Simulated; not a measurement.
# CdH2O2: one candidate structure, part 2 of 3

Where does CdH2O2 go from the start given, LaB2C2 type (P4/mbm, No. 127)?

DFT PBE, scalar-relativistic, plane waves, PAW.

## (3) Coarse relaxation

File input.yaml:

```yaml
crystal:
  lattice:
    - [5.0958416137, 0.0, 0.0]
    - [0.0, 5.0958416137, 0.0]
    - [0.0, 0.0, 3.7343406509]
  atoms:
    - { symbol: Cd, position: [0.0, 0.0, 0.0] }
    - { symbol: Cd, position: [0.5, 0.5, 0.0] }
    - { symbol: H, position: [0.3613, 0.8613, 0.5] }
    - { symbol: H, position: [0.1387, 0.3613, 0.5] }
    - { symbol: H, position: [0.6387, 0.1387, 0.5] }
    - { symbol: H, position: [0.8613, 0.6387, 0.5] }
    - { symbol: O, position: [0.1601, 0.6601, 0.5] }
    - { symbol: O, position: [0.3399, 0.1601, 0.5] }
    - { symbol: O, position: [0.8399, 0.3399, 0.5] }
    - { symbol: O, position: [0.6601, 0.8399, 0.5] }
basis:
  ecutwfc: 420
kpoints:
  mp_grid: { grid: [4, 4, 6] }
hamiltonian:
  xc: pbe
scf:
  occupations: { method: gaussian, width: 0.1 }
  lower_state_search: "off"
output:
  forces: true
  stress: true
  eigenvalues: true
relax:
  adjacent_minimum: "off"
  f_tol: 0.04
  max_steps: 70
  cell: { stress_tol: 0.4 }
```

Launch:

```bash
$ dft run input.yaml --threads 1 --pin off --max-ram 2560MiB --backend cpu --events-out ev --progress --plain --runs-dir out
```

Log:

```text
Warning: RAYON_NUM_THREADS=1 ignored (pool sized by the plan → 1); use --threads N
Engine: dft, aarch64-unknown-linux-gnu
Pseudopotentials: kind: paw
Pseudopotential: Cd, paw, valence charge 20, recommended cutoff 420 eV (normal), Cd.paw
Pseudopotential: H, paw, valence charge 1, recommended cutoff 420 eV (normal), H.paw
Pseudopotential: O, paw, valence charge 6, recommended cutoff 420 eV (normal), O.paw
Functional definition: PBE
  parameter kappa = 0.804
  parameter beta = 0.06672455060314922
  exchange = pbe_x(kappa = kappa, mu = beta*pi^2/3)
  correlation = pbe_c(beta = beta)
Crystal: 10 atoms, lattice volume = 96.972 Å³
Basis set: ecut = 420 eV, 1925 PW (Γ), exchange–correlation on 72×72×50 points (8 copies of the dense FFT grid, shifted against one another)
Bands: 44, of which v1, the nominal top of the filled ones, is band 34 counted from 1 (33 counted from 0)
Symmetry: 16 space group operations
Space group: P4/mbm (ITA 127), of the structure as read, at distance tolerance 4.6e-5 Å
k-points: 24 of 96
Non-local potential: Cd, projectors of the file, l = 0: 3, l = 1: 2, l = 2: 2, l = 3: 1
Non-local potential: H, projectors of the file, l = 0: 2, l = 1: 1
Non-local potential: O, projectors of the file, l = 0: 2, l = 1: 2, l = 2: 1
PAW form: soft (Blöchl's): semilocal exchange-correlation on the pseudo side does not see the compensation charge
PAW one-centre angular grid: Cd, 590 points (default); XC on 64 Gauss nodes
PAW one-centre angular grid: H, 110 points (default); XC on 64 Gauss nodes
PAW one-centre angular grid: O, 110 points (default); XC on 64 Gauss nodes
Initial density: superposition of atomic densities (neutral atoms: chi_scale 0, normalization atom), corrected by the library's trained network
Initial wavefunctions: pseudopotential atomic-orbital guess
Functional: x = pbe(κ = 0.804, μ = 0.2195149727645171), c = pbe(β = 0.06672455060314922)
SCF iter   1: F=—  HF=-18834.767227 eV  |F-HF|=—  |Δ(HF+E_count)|=         —  Δρ=1.00e-2  dr2=1.22e-1  ethr=1.77e-3  ⟨swp⟩=5.0  Hψ=3601  notcnv=0  defer=13
preconditioner: auto → Resta (q_TF=auto, 2.572 Å⁻¹)  ε∞=5.1  [insulator: Δε(μ)=0.327 eV  Ē_g=13.360 eV  σ=0.100 eV  W_gap=0.82  n_scr=30 (ndim 8)  ℏωp=27.2 eV  f_vac=0.041  D(μ)=0.56/eV (n_scr^D=0)  ε∞_Penn≈5.1]
SCF iter   2: F=—  HF=-18834.745336 eV  |F-HF|=—  |Δ(HF+E_count)|=   2.19e-2  Δρ=4.77e-3  dr2=1.30e-2  ethr=1.79e-4  ⟨swp⟩=2.0  Hψ=1530  notcnv=0  defer=106
SCF iter   3: F=—  HF=-18834.743651 eV  |F-HF|=—  |Δ(HF+E_count)|=   1.68e-3  Δρ=2.18e-3  dr2=5.19e-3  ethr=1.91e-5  ⟨swp⟩=2.0  Hψ=1113  notcnv=0  defer=106
SCF iter   4: F=—  HF=-18834.742696 eV  |F-HF|=—  |Δ(HF+E_count)|=   9.55e-4  Δρ=3.93e-4  dr2=1.50e-4  ethr=7.64e-6  ⟨swp⟩=2.0  Hψ=1504  notcnv=0  defer=106
SCF iter   5: F=—  HF=-18834.742786 eV  |F-HF|=—  |Δ(HF+E_count)|=   9.03e-5  Δρ=1.23e-4  dr2=1.79e-5  ethr=2.21e-7  ⟨swp⟩=2.2  Hψ=1464  notcnv=0  defer=106
SCF iter   6: F=—  HF=-18834.742793 eV  |F-HF|=—  |Δ(HF+E_count)|=   7.09e-6  Δρ=5.16e-5  dr2=1.95e-6  ethr=2.63e-8  ⟨swp⟩=2.0  Hψ=1604  notcnv=0  defer=106
SCF iter   7: F=—  HF=-18834.742795 eV  |F-HF|=—  |Δ(HF+E_count)|=   1.75e-6  Δρ=1.44e-5  dr2=1.63e-7  ethr=2.86e-9  ⟨swp⟩=2.0  Hψ=1527  notcnv=0  defer=106
SCF iter   8: F=-18834.742795 eV  HF=-18834.742795 eV  |F-HF|=6.66e-9  |Δ(HF+E_count)|=   1.38e-7  Δρ=3.67e-6  dr2=1.11e-8  ethr=1.47e-10  ⟨swp⟩=8.5  Hψ=4289  notcnv=0
SCF 1 converged in 8 iterations: F = -18834.742795 eV  dr2 = 1.11e-8
relax step   1: F+E_penalty+E_count = -18834.74279530 eV  Δ(F+E_penalty+E_count) = +0.000e0 eV  max|allowed force component| = 1.383e0 eV/Å  Δτ_max = 0.0000 Å  P = -13.990 GPa  Ω = 96.972 Å³  (8 SCF iters, dr2 threshold 1.00e-7 eV, accepted)
Crystal: 10 atoms, lattice volume = 89.056 Å³
Basis set: ecut = 420 eV, 1767 PW (Γ), exchange–correlation on 72×72×50 points (8 copies of the dense FFT grid, shifted against one another)
Initial density: handed on by an earlier stage of this run
Initial wavefunctions: those handed on with the density
iter 1 solved again at ethr=1.16e-4 eV; its pass at ethr=3.10e-3 eV (dr2=7.88e-2 eV) is discarded
SCF iter   1: F=—  HF=-18835.870852 eV  |F-HF|=—  |Δ(HF+E_count)|=         —  Δρ=1.18e-2  dr2=7.75e-2  ethr=1.16e-4  ⟨swp⟩=1.2  Hψ=4571  notcnv=0
preconditioner: auto → Resta (q_TF=auto, 2.608 Å⁻¹)  ε∞=5.1  [insulator: Δε(μ)=0.757 eV  Ē_g=14.033 eV  σ=0.100 eV  W_gap=0.76  n_scr=30 (ndim 8)  ℏωp=28.4 eV  f_vac=0.035  D(μ)=0.51/eV (n_scr^D=0)  ε∞_Penn≈5.1]
SCF iter   2: F=—  HF=-18835.854353 eV  |F-HF|=—  |Δ(HF+E_count)|=   1.65e-2  Δρ=5.68e-3  dr2=1.77e-2  ethr=1.14e-4  ⟨swp⟩=2.7  Hψ=1675  notcnv=0
SCF iter   3: F=—  HF=-18835.852566 eV  |F-HF|=—  |Δ(HF+E_count)|=   1.79e-3  Δρ=2.04e-3  dr2=3.02e-3  ethr=2.60e-5  ⟨swp⟩=2.0  Hψ=1563  notcnv=0
SCF iter   4: F=—  HF=-18835.852486 eV  |F-HF|=—  |Δ(HF+E_count)|=   8.07e-5  Δρ=6.01e-4  dr2=3.06e-4  ethr=4.44e-6  ⟨swp⟩=2.0  Hψ=1605  notcnv=0
SCF iter   5: F=—  HF=-18835.852579 eV  |F-HF|=—  |Δ(HF+E_count)|=   9.34e-5  Δρ=2.46e-4  dr2=6.10e-5  ethr=4.50e-7  ⟨swp⟩=2.1  Hψ=1532  notcnv=0
SCF iter   6: F=—  HF=-18835.852642 eV  |F-HF|=—  |Δ(HF+E_count)|=   6.31e-5  Δρ=5.55e-5  dr2=3.38e-6  ethr=8.98e-8  ⟨swp⟩=2.1  Hψ=1539  notcnv=0
SCF iter   7: F=-18835.852649 eV  HF=-18835.852649 eV  |F-HF|=2.56e-7  |Δ(HF+E_count)|=   6.61e-6  Δρ=1.11e-5  dr2=1.14e-7  ethr=1.47e-9  ⟨swp⟩=6.5  Hψ=4393  notcnv=0
SCF 2 converged in 7 iterations: F = -18835.852649 eV  dr2 = 1.14e-7
relax step   2: F+E_penalty+E_count = -18835.85264897 eV  Δ(F+E_penalty+E_count) = -1.110e0 eV  max|allowed force component| = 1.137e0 eV/Å  Δτ_max = 0.0659 Å  P = -8.862 GPa  Ω = 89.056 Å³  energy of the carried Pulay correction = +3.115e-2 eV  (7 SCF iters, dr2 threshold 1.00e-6 eV, accepted)
Crystal: 10 atoms, lattice volume = 82.043 Å³
Basis set: ecut = 420 eV, 1599 PW (Γ), exchange–correlation on 72×72×50 points (8 copies of the dense FFT grid, shifted against one another)
iter 1 solved again at ethr=3.26e-4 eV; its pass at ethr=3.10e-3 eV (dr2=2.22e-1 eV) is discarded
SCF iter   1: F=—  HF=-18837.837570 eV  |F-HF|=—  |Δ(HF+E_count)|=         —  Δρ=2.54e-2  dr2=2.21e-1  ethr=3.26e-4  ⟨swp⟩=1.8  Hψ=4637  notcnv=0
preconditioner: auto → Kerker (q_TF=auto, 2.644 Å⁻¹)  [metal: Δε(μ)=0.072 eV  Ē_g=15.017 eV  σ=0.100 eV  W_gap=0.38  n_scr=30 (ndim 8)  ℏωp=29.6 eV  f_vac=0.038  D(μ)=0.28/eV (n_scr^D=0)]
SCF iter   2: F=—  HF=-18837.816950 eV  |F-HF|=—  |Δ(HF+E_count)|=   2.06e-2  Δρ=1.33e-2  dr2=6.51e-2  ethr=3.25e-4  ⟨swp⟩=2.9  Hψ=1800  notcnv=0
preconditioner: auto → Resta (q_TF=auto, 2.644 Å⁻¹)  ε∞=4.9  [insulator: Δε(μ)=0.930 eV  Ē_g=14.973 eV  σ=0.100 eV  W_gap=0.57  n_scr=30 (ndim 8)  ℏωp=29.6 eV  f_vac=0.038  D(μ)=0.36/eV (n_scr^D=0)  ε∞_Penn≈4.9]
SCF iter   3: F=—  HF=-18837.811738 eV  |F-HF|=—  |Δ(HF+E_count)|=   5.21e-3  Δρ=4.07e-3  dr2=1.20e-2  ethr=9.58e-5  ⟨swp⟩=1.2  Hψ=1154  notcnv=0
SCF iter   4: F=—  HF=-18837.809548 eV  |F-HF|=—  |Δ(HF+E_count)|=   2.19e-3  Δρ=9.84e-4  dr2=9.52e-4  ethr=1.76e-5  ⟨swp⟩=2.0  Hψ=1558  notcnv=0
SCF iter   5: F=—  HF=-18837.810021 eV  |F-HF|=—  |Δ(HF+E_count)|=   4.72e-4  Δρ=4.15e-4  dr2=1.46e-4  ethr=1.40e-6  ⟨swp⟩=2.0  Hψ=1532  notcnv=0
SCF iter   6: F=—  HF=-18837.810125 eV  |F-HF|=—  |Δ(HF+E_count)|=   1.04e-4  Δρ=1.12e-4  dr2=1.09e-5  ethr=2.15e-7  ⟨swp⟩=2.1  Hψ=1631  notcnv=0
SCF iter   7: F=-18837.810144 eV  HF=-18837.810143 eV  |F-HF|=1.12e-6  |Δ(HF+E_count)|=   1.82e-5  Δρ=2.30e-5  dr2=4.69e-7  ethr=1.47e-9  ⟨swp⟩=5.6  Hψ=4802  notcnv=0
SCF 3 converged in 7 iterations: F = -18837.810144 eV  dr2 = 4.69e-7
relax step   3: F+E_penalty+E_count = -18837.81014400 eV  Δ(F+E_penalty+E_count) = -1.957e0 eV  max|allowed force component| = 2.100e0 eV/Å  Δτ_max = 0.1037 Å  P = +2.544 GPa  Ω = 82.043 Å³  energy of the carried Pulay correction = +6.105e-2 eV  (7 SCF iters, dr2 threshold 1.00e-6 eV, accepted)
[... from here on, the SCF cycles and remarks between the steps are left out ...]
relax step   4: F+E_penalty+E_count = -18838.52243702 eV  Δ(F+E_penalty+E_count) = -7.123e-1 eV  max|allowed force component| = 4.519e0 eV/Å  Δτ_max = 0.1731 Å  P = +36.708 GPa  Ω = 78.955 Å³  energy of the carried Pulay correction = +7.498e-2 eV  (8 SCF iters, dr2 threshold 1.00e-6 eV, accepted)
relax step   5: F+E_penalty+E_count = -18840.01701635 eV  Δ(F+E_penalty+E_count) = -1.495e0 eV  max|allowed force component| = 1.930e0 eV/Å  Δτ_max = 0.0842 Å  P = -1.566 GPa  Ω = 88.909 Å³  energy of the carried Pulay correction = +3.175e-2 eV  (7 SCF iters, dr2 threshold 1.00e-6 eV, accepted)
relax step   6: F+E_penalty+E_count = -18840.77187477 eV  Δ(F+E_penalty+E_count) = -7.549e-1 eV  max|allowed force component| = 5.360e-1 eV/Å  Δτ_max = 0.0968 Å  P = -3.851 GPa  Ω = 98.125 Å³  energy of the carried Pulay correction = -4.328e-3 eV  (7 SCF iters, dr2 threshold 1.00e-6 eV, accepted)
relax step   7: F+E_penalty+E_count = -18840.84548987 eV  Δ(F+E_penalty+E_count) = -7.362e-2 eV  max|allowed force component| = 5.435e-1 eV/Å  Δτ_max = 0.0285 Å  P = +1.520 GPa  Ω = 94.771 Å³  energy of the carried Pulay correction = +8.401e-3 eV  (7 SCF iters, dr2 threshold 1.00e-6 eV, accepted)
relax step   8: F+E_penalty+E_count = -18840.90531981 eV  Δ(F+E_penalty+E_count) = -5.983e-2 eV  max|allowed force component| = 1.175e-1 eV/Å  Δτ_max = 0.0335 Å  P = -0.401 GPa  Ω = 95.801 Å³  energy of the carried Pulay correction = +4.444e-3 eV  (6 SCF iters, dr2 threshold 1.00e-6 eV, accepted)
relax step   9: F+E_penalty+E_count = -18840.96277185 eV  Δ(F+E_penalty+E_count) = -5.745e-2 eV  max|allowed force component| = 1.077e-1 eV/Å  Δτ_max = 0.0830 Å  P = -0.172 GPa  Ω = 96.129 Å³  energy of the carried Pulay correction = +3.196e-3 eV  (7 SCF iters, dr2 threshold 8.63e-7 eV, accepted)
relax step  10: F+E_penalty+E_count = -18840.99911719 eV  Δ(F+E_penalty+E_count) = -3.635e-2 eV  max|allowed force component| = 1.255e-1 eV/Å  Δτ_max = 0.0967 Å  P = -0.162 GPa  Ω = 95.702 Å³  energy of the carried Pulay correction = +4.823e-3 eV  (7 SCF iters, dr2 threshold 1.00e-6 eV, accepted)
relax step  11: F+E_penalty+E_count = -18841.00132903 eV  Δ(F+E_penalty+E_count) = -2.212e-3 eV  max|allowed force component| = 9.431e-2 eV/Å  Δτ_max = 0.0535 Å  P = -0.050 GPa  Ω = 96.167 Å³  energy of the carried Pulay correction = +3.049e-3 eV  (7 SCF iters, dr2 threshold 9.85e-7 eV, accepted)
relax step  12: F+E_penalty+E_count = -18841.00358250 eV  Δ(F+E_penalty+E_count) = -2.253e-3 eV  max|allowed force component| = 9.548e-3 eV/Å  Δτ_max = 0.0046 Å  P = +0.023 GPa  Ω = 95.852 Å³  energy of the carried Pulay correction = +4.250e-3 eV  (5 SCF iters, dr2 threshold 5.56e-7 eV, accepted)
relax step  13: F+E_penalty+E_count = -18841.10469379 eV  Δ(F+E_penalty+E_count) = -1.011e-1 eV  max|allowed force component| = 1.412e-3 eV/Å  Δτ_max = 0.0000 Å  P = +1.345 GPa  Ω = 95.852 Å³  stress off target by 2.09e0 GPa  SCF on the basis re-selected at this cell (its energy is not comparable with the rows above)  (6 SCF iters)
relax step  14: F+E_penalty+E_count = -18841.11239746 eV  Δ(F+E_penalty+E_count) = -7.704e-3 eV  max|allowed force component| = 5.896e-2 eV/Å  Δτ_max = 0.0273 Å  P = -0.207 GPa  Ω = 97.476 Å³  energy of the carried Pulay correction = -6.481e-3 eV  (6 SCF iters, dr2 threshold 1.00e-6 eV, accepted)
relax step  15: F+E_penalty+E_count = -18841.11306489 eV  Δ(F+E_penalty+E_count) = -6.674e-4 eV  max|allowed force component| = 3.106e-3 eV/Å  Δτ_max = 0.0091 Å  P = +0.015 GPa  Ω = 97.414 Å³  energy of the carried Pulay correction = -6.196e-3 eV  (5 SCF iters, dr2 threshold 2.17e-7 eV, accepted)
iter 1 solved again at ethr=1.13e-7 eV; its pass at ethr=3.10e-3 eV (dr2=7.71e-5 eV) is discarded
SCF iter   1: F=—  HF=-18841.119954 eV  |F-HF|=—  |Δ(HF+E_count)|=         —  Δρ=2.26e-4  dr2=5.35e-6  ethr=1.13e-7  ⟨swp⟩=4.0  Hψ=6646  notcnv=0
preconditioner: auto → Resta (q_TF=auto, 2.570 Å⁻¹)  ε∞=4.4  [insulator: Δε(μ)=0.628 eV  Ē_g=14.789 eV  σ=0.100 eV  W_gap=1.00  n_scr=30 (ndim 8)  ℏωp=27.1 eV  f_vac=0.095  D(μ)=0.00/eV (n_scr^D=0)  ε∞_Penn≈4.4]
SCF iter   2: F=—  HF=-18841.120159 eV  |F-HF|=—  |Δ(HF+E_count)|=   2.05e-4  Δρ=1.12e-4  dr2=1.43e-6  ethr=7.86e-9  ⟨swp⟩=2.0  Hψ=1680  notcnv=0
SCF iter   3: F=—  HF=-18841.120239 eV  |F-HF|=—  |Δ(HF+E_count)|=   7.97e-5  Δρ=3.46e-5  dr2=1.55e-7  ethr=2.11e-9  ⟨swp⟩=2.0  Hψ=1429  notcnv=0
SCF iter   4: F=-18841.120245 eV  HF=-18841.120245 eV  |F-HF|=1.89e-8  |Δ(HF+E_count)|=   6.18e-6  Δρ=2.29e-6  dr2=5.67e-9  ethr=9.41e-12  ⟨swp⟩=4.8  Hψ=4591  notcnv=0
SCF 16 converged in 4 iterations: F = -18841.120245 eV  dr2 = 5.67e-9
relax step  16: F+E_penalty+E_count = -18841.12024477 eV  Δ(F+E_penalty+E_count) = -7.180e-3 eV  max|allowed force component| = 3.803e-3 eV/Å  Δτ_max = 0.0000 Å  P = +0.118 GPa  Ω = 97.414 Å³  stress off target by 1.48e-1 GPa  SCF on the basis re-selected at this cell (its energy is not comparable with the rows above)  (4 SCF iters)
basis re-selected at this cell: Δ(F+E_penalty+E_count) = -7.180e-3 eV, ΔP = +0.103 GPa vs the last step (what re-selecting the basis moved, of the pressure what is left beyond the Pulay correction that the steps carried, after the strain that the cell walked since its last selection, with what the two solves' SCF thresholds leave and, on support functions, any second-order correction that the steps lacked; it is no measure of the basis error at this ecutwfc). This SCF's stress stands 1.48e-1 GPa from its target on what of the cell is left free (relax.cell.stress_tol is 4.00e-1 GPa) and its largest allowed force component is 3.80e-3 eV/Å (relax.f_tol is 4.00e-2 eV/Å): within both
SCF converged after 4 iterations
Free energy (F): -18841.120245 eV
Harris-Foulkes:  -18841.120245 eV  (|F-HF|=1.89e-8)
Internal energy: -18841.120245 eV  (E = F + TS)
E sigma→0 (E₀):  -18841.120245 eV
Entropy (-TS):   -0.000000 eV (-0.000 meV/atom)
Fermi energy:    7.024902 eV
--- Per-component energies (eV) ---
  E_band       = -1033.769476
  E_kinetic    = 1764.676139
  E_local      = -8704.358341  (includes V_loc(G=0)·N_el)
  E_nonlocal   = 271.492273
  E_hartree    = 3865.458789
  E_xc         = -681.595231
  E_vxc        = -862.213401  (∫ρ·V_xc dr)
  E_paw        = -8806.265597  (= ΣΔE_a)
  E_vpaw       = -1234.292893  (= ΣTr[D̂ρ^β])
  E_aug_tail   = 0.004559  (compensation charges beyond the density's cutoff)
  E_ewald      = -6550.532835
  E_smearing   = -0.000000  (= −TS)
  E_closure    = 0.000000  (closes the sum)
  Σ components = -18841.120245   (vs F -18841.120245, Δ=0.00e0)
--- Forces (eV/Å), atoms counted from 1 ---
  atom   1  Cd     0.00000000    -0.00000000     0.00000000
  atom   2  Cd     0.00000000     0.00000000    -0.00000000
  atom   3  H     -0.00253709    -0.00253709     0.00000000
  atom   4  H      0.00253709    -0.00253709    -0.00000000
  atom   5  H      0.00253709     0.00253709    -0.00000000
  atom   6  H     -0.00253709     0.00253709     0.00000000
  atom   7  O      0.00380297     0.00380297     0.00000000
  atom   8  O     -0.00380297     0.00380297     0.00000000
  atom   9  O     -0.00380297    -0.00380297    -0.00000000
  atom  10  O      0.00380297    -0.00380297    -0.00000000
  max |Σ_I F_I| component: 1.39e-17 eV/Å
--- Stress (GPa, compression-positive) ---
        0.147965       0.000000       0.000000
        0.000000       0.147965       0.000000
        0.000000       0.000000       0.057675
  P = ⅓ Tr σ = 0.1179 GPa (1.179 kbar)
--- Band table (eV; the first three rows and the last of 24) ---
  k-point 0: bands = ["-93.8495", "-93.8495", "-54.9382", "-54.9381", "-54.9357", "-54.9357", "-54.9352", "-54.9352", "-12.0907", "-11.3796", "-11.3796", "-10.9590", "-1.1407", "-0.7025", "-0.3906", "0.1171", "0.1740", "0.1740", "0.2183", "0.3507", "0.3876", "0.3876", "1.1591", "1.3538", "1.3538", "1.8841", "2.9909", "4.9128", "4.9128", "5.3248", "6.1805", "6.3018", "6.3018", "6.7107", "7.3390", "11.5511", "12.8430", "13.4081", "13.4081", "14.7252", "17.9033", "17.9033", "19.5735", "20.3513"]
  k-point 1: bands = ["-93.8492", "-93.8492", "-54.9438", "-54.9437", "-54.9353", "-54.9353", "-54.9348", "-54.9348", "-12.0100", "-11.3432", "-11.3432", "-10.9029", "-0.9678", "-0.3897", "-0.1958", "-0.0031", "-0.0031", "0.1696", "0.1842", "0.1842", "0.2154", "0.2356", "1.0307", "1.6702", "1.6702", "2.0213", "2.9778", "4.2446", "5.2100", "5.2100", "5.6068", "5.6068", "6.0580", "6.6235", "8.6132", "11.8031", "12.2674", "14.3207", "14.3207", "14.6822", "17.2919", "17.2919", "18.0767", "19.2410"]
  k-point 2: bands = ["-93.8487", "-93.8486", "-54.9549", "-54.9548", "-54.9344", "-54.9344", "-54.9339", "-54.9339", "-11.8422", "-11.2692", "-11.2692", "-10.7867", "-0.5106", "-0.4839", "-0.4839", "-0.0652", "0.1257", "0.2085", "0.2085", "0.2527", "0.2739", "0.2967", "0.6664", "2.0636", "2.0636", "2.3961", "2.8005", "3.3476", "4.4073", "4.4073", "5.8482", "5.8604", "5.8604", "6.4454", "10.4887", "10.9291", "12.4448", "14.5080", "15.4378", "16.0617", "16.0617", "16.1901", "16.1901", "17.3607"]
  k-point 23: bands = ["-93.8484", "-93.8484", "-54.9604", "-54.9604", "-54.9340", "-54.9340", "-54.9334", "-54.9334", "-11.3176", "-11.3176", "-11.2006", "-11.2006", "-0.4789", "-0.4789", "-0.1044", "-0.1044", "0.0954", "0.0954", "0.2266", "0.2266", "0.5596", "0.5596", "1.7926", "1.7926", "1.9120", "1.9120", "3.6759", "3.6759", "3.9930", "3.9930", "4.2594", "4.2594", "6.0248", "6.0248", "12.0810", "12.0810", "14.2437", "14.2437", "14.8503", "14.8503", "14.8712", "14.8712", "16.9973", "16.9973"]
--- Relaxed structure (14 steps of the walk, 14 accepted, 2 SCFs on fresh bases) ---
  F+E_penalty+E_count = -18841.12024477 eV   max|allowed force component| = 3.803e-3 eV/Å   (the final SCF, on the basis selected at the relaxed cell)
  cell:  # Å, volume = 97.4137 Å³
    - [5.613000131582179, 2.4032207823912538e-33, 0.0]
    - [1.548742281985475e-33, 5.613000131582179, 0.0]
    - [0.0, 0.0, 3.0919310430230857]
  atoms:
    - { symbol: Cd, position: [4.59566224796437e-19, -1.3191252748786607e-18, 0.0] }
    - { symbol: Cd, position: [0.49999999999999994, 0.49999999999999994, 0.0] }
    - { symbol: H, position: [0.3727866825711715, 0.8727866825711712, 0.5] }
    - { symbol: H, position: [0.12721331742882847, 0.3727866825711715, 0.5] }
    - { symbol: H, position: [0.6272133174288285, 0.12721331742882847, 0.5] }
    - { symbol: H, position: [0.8727866825711712, 0.6272133174288285, 0.5] }
    - { symbol: O, position: [0.2504645061930188, 0.750464506193019, 0.5] }
    - { symbol: O, position: [0.24953549380698106, 0.2504645061930188, 0.5] }
    - { symbol: O, position: [0.7495354938069809, 0.24953549380698106, 0.5] }
    - { symbol: O, position: [0.750464506193019, 0.7495354938069809, 0.5] }
```

Wall time 1.7 min (1 thread of Arm Neoverse V1, shared host); peak memory 0.39 GiB.

Relaxation path:

```csv
step,energy from step 1 (eV/cell),largest force component (eV/Å),pressure (GPa),volume (Å³)
1,0.0000,1.3828,-13.99,96.97
2,-1.1099,1.1371,-8.86,89.06
3,-3.0673,2.0996,2.54,82.04
4,-3.7796,4.5190,36.71,78.96
5,-5.2742,1.9303,-1.57,88.91
6,-6.0291,0.5360,-3.85,98.13
7,-6.1027,0.5435,1.52,94.77
8,-6.1625,0.1175,-0.40,95.80
9,-6.2200,0.1077,-0.17,96.13
10,-6.2563,0.1255,-0.16,95.70
11,-6.2585,0.0943,-0.05,96.17
12,-6.2608,0.0095,0.02,95.85
13,-6.3619,0.0014,1.35,95.85
14,-6.3696,0.0590,-0.21,97.48
15,-6.3703,0.0031,0.02,97.41
16,-6.3774,0.0038,0.12,97.41
```

Step 1 is the start. Steps 13, 16 each repeat the geometry before them on a plane-wave basis chosen anew, so the energy can jump there without any move.

|  | before | after | change |
| --- | --- | --- | --- |
| a (Å) | 5.096 | 5.613 | +10.1 % |
| b (Å) | 5.096 | 5.613 | +10.1 % |
| c (Å) | 3.734 | 3.092 | -17.2 % |
| volume (Å³/atom) | 9.70 | 9.74 | +0.5 % |
| shortest distance (Å) | 1.450 | 0.971 | -33.0 % |
| space group (0.01 Å) | P4/mbm | P4/mbm | same |

Forces and stress were held to the start's 16 operations: a distortion of lower symmetry was not tested.

(Continued in part 3 of 3.)
